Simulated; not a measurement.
**CH5FOSn (SMILES C[O][SnH2][F]) at PBE/def2-SVP (core potential)**

What is the vertical singlet–triplet gap of CH5FOSn at PBE/def2-SVP (core potential)? 

The results are computed with an electronic-structure code.

97 further runs of the same task are left out: 97 set aside as unsound or not needed. Runs told in other sessions of the task aren't counted.

## (1) The system as given

CH5FOSn has 9 atoms, charge 0, and is taken as a singlet. SMILES: `C[O][SnH2][F]`. The shape is that of a PBE0-D4/def2-TZVP optimisation. This is one conformer, not always the lowest.

Bond lengths: C1–O2 1.409 Å, O2–Sn3 1.945 Å, Sn3–F4 1.923 Å, C1–H5 1.093 Å, C1–H6 1.099 Å, C1–H7 1.096 Å, Sn3–H8 1.701 Å, Sn3–H9 1.692 Å. Some angles: C1–O2–Sn3 120.6°, O2–Sn3–F4 105.1°, O2–C1–H5 108.0°, O2–C1–H6 112.6°, O2–C1–H7 111.9°, O2–Sn3–H8 110.5°, O2–Sn3–H9 106.7°, F4–Sn3–H8 104.5°, F4–Sn3–H9 107.3°, H5–C1–H6 107.7°.

## (2) A single-point energy at PBE/def2-SVP (core potential)

The input, input.yaml:

```yaml
crystal:
  periodic: [false, false, false]
  atoms:
    - {symbol: C, position_ang: [0.518500, 1.372900, 0.070100]}
    - {symbol: O, position_ang: [0.868000, 0.081800, -0.373800]}
    - {symbol: Sn, position_ang: [-0.399500, -1.388400, -0.243800]}
    - {symbol: F, position_ang: [-0.697400, -1.629400, 1.640500]}
    - {symbol: H, position_ang: [1.313300, 2.060500, -0.231100]}
    - {symbol: H, position_ang: [-0.420600, 1.731700, -0.373400]}
    - {symbol: H, position_ang: [0.422100, 1.418200, 1.160900]}
    - {symbol: H, position_ang: [-1.916000, -0.924300, -0.859900]}
    - {symbol: H, position_ang: [0.399900, -2.769100, -0.806400]}
basis:
  gaussian: {orbitals: def2-SVP}
output: {orbitals: {seedname: orbitals}}
hamiltonian: {xc: {name: PBE}}
accuracy: high
```

On the command line:

```
$ dft run input.yaml --threads 1 --pin off --max-ram 3480MiB --events-out events.jsonl --progress --plain --runs-dir runs
```

Standard output:

```text
Warning: RAYON_NUM_THREADS=1 ignored (pool sized by the plan → 1); use --threads N
Functional definition: PBE
  name "PBE"
  parameter kappa = 0.804
  parameter beta = 0.06672455060314922
  exchange = pbe_x(kappa = kappa, mu = beta*pi^2/3)
  correlation = pbe_c(beta = beta)
2253 factors; integrals over basis functions are off by at most 3.4e-9 eV
mean field evaluation 1: about -11694.0233 eV, gradient 6.5e1 eV
mean field evaluation 2: about -11614.7279 eV, gradient 1.9e2 eV
mean field evaluation 4: about -11701.9516 eV, gradient 2.2e1 eV
mean field evaluation 8: about -11702.7842 eV, gradient 4.8e-1 eV
mean field evaluation 16: about -11702.7794 eV, gradient 3.1e-5 eV
mean field -11702.77940712 eV, -430.0692107830 hartree, gradient 4.9e-8 eV, S^2 0.000000; 0 other end points of the search recorded, 0 dependent functions left out
reference -11702.77941125 eV, -430.0692109347 hartree; 25, 25 occupied and 68, 68 virtual orbitals, 2253 factors
Total energy: -11702.77941125 eV, -430.0692109347 hartree
```

It took 7.5 s on 1 thread of Arm Neoverse V2, shared host; peak memory 0.26 GiB.

## (3) The triplet at the same level

The input, job.yaml:

```yaml
crystal:
  periodic: [false, false, false]
  atoms:
    - symbol: C
      position_ang: [0.518500, 1.372900, 0.070100]
    - symbol: O
      position_ang: [0.868000, 0.081800, -0.373800]
    - symbol: Sn
      position_ang: [-0.399500, -1.388400, -0.243800]
    - symbol: F
      position_ang: [-0.697400, -1.629400, 1.640500]
    - symbol: H
      position_ang: [1.313300, 2.060500, -0.231100]
    - symbol: H
      position_ang: [-0.420600, 1.731700, -0.373400]
    - symbol: H
      position_ang: [0.422100, 1.418200, 1.160900]
    - symbol: H
      position_ang: [-1.916000, -0.924300, -0.859900]
    - symbol: H
      position_ang: [0.399900, -2.769100, -0.806400]
basis:
  gaussian:
    orbitals: def2-SVP
total_charge: 0
magnetization:
  spin_polarized: true
  initial_magnetization: 2
hamiltonian:
  xc: {name: PBE}
accuracy: high
output:
  orbitals: {seedname: orbitals}
```

On the command line:

```
$ dft run job.yaml --threads 1 --pin off --max-ram 3480MiB --events-out events.jsonl --progress --plain --runs-dir runs
```

Standard output:

```text
Warning: RAYON_NUM_THREADS=1 ignored (pool sized by the plan → 1); use --threads N
Functional definition: PBE
  name "PBE"
  parameter kappa = 0.804
  parameter beta = 0.06672455060314922
  exchange = pbe_x(kappa = kappa, mu = beta*pi^2/3)
  correlation = pbe_c(beta = beta)
2253 factors; integrals over basis functions are off by at most 3.4e-9 eV
mean field evaluation 1: about -11685.5834 eV, gradient 5.0e1 eV
mean field evaluation 2: about -11523.4441 eV, gradient 1.6e2 eV
mean field evaluation 4: about -11687.3915 eV, gradient 4.6e1 eV
mean field evaluation 8: about -11697.2082 eV, gradient 3.5e0 eV
mean field evaluation 16: about -11697.3015 eV, gradient 2.8e-3 eV
mean field evaluation 32: about -11691.9774 eV, gradient 2.4e1 eV
mean field evaluation 64: about -11694.9261 eV, gradient 4.6e0 eV
mean field -11697.30148592 eV, -429.8679008919 hartree, gradient 2.3e-8 eV, S^2 2.005204; 10 other end points of the search recorded, 0 dependent functions left out
reference -11697.30149000 eV, -429.8679010418 hartree; 26, 24 occupied and 67, 69 virtual orbitals, 2253 factors
Total energy: -11697.30149000 eV, -429.8679010418 hartree
```

Wall time 27 s (1 thread of Arm Neoverse V2, shared host); peak memory 0.34 GiB.

## (4) What came out

Level: PBE/def2-SVP (core potential).

| quantity | value |
| --- | --- |
| singlet: total energy | -430.06921 Eh |
| singlet: HOMO energy | -6.23 eV |
| singlet: LUMO energy | -1.19 eV |
| singlet: HOMO–LUMO gap | 5.04 eV |
| triplet: total energy | -429.86790 Eh |
| triplet: HOMO energy (highest over α and β) | -1.48 eV |
| triplet: ⟨S²⟩ | 2.005 |
| vertical energy of the triplet above the singlet | 5.478 eV |

**Reading.** At this shape the triplet lies 5.48 eV (126 kcal/mol) above the singlet.
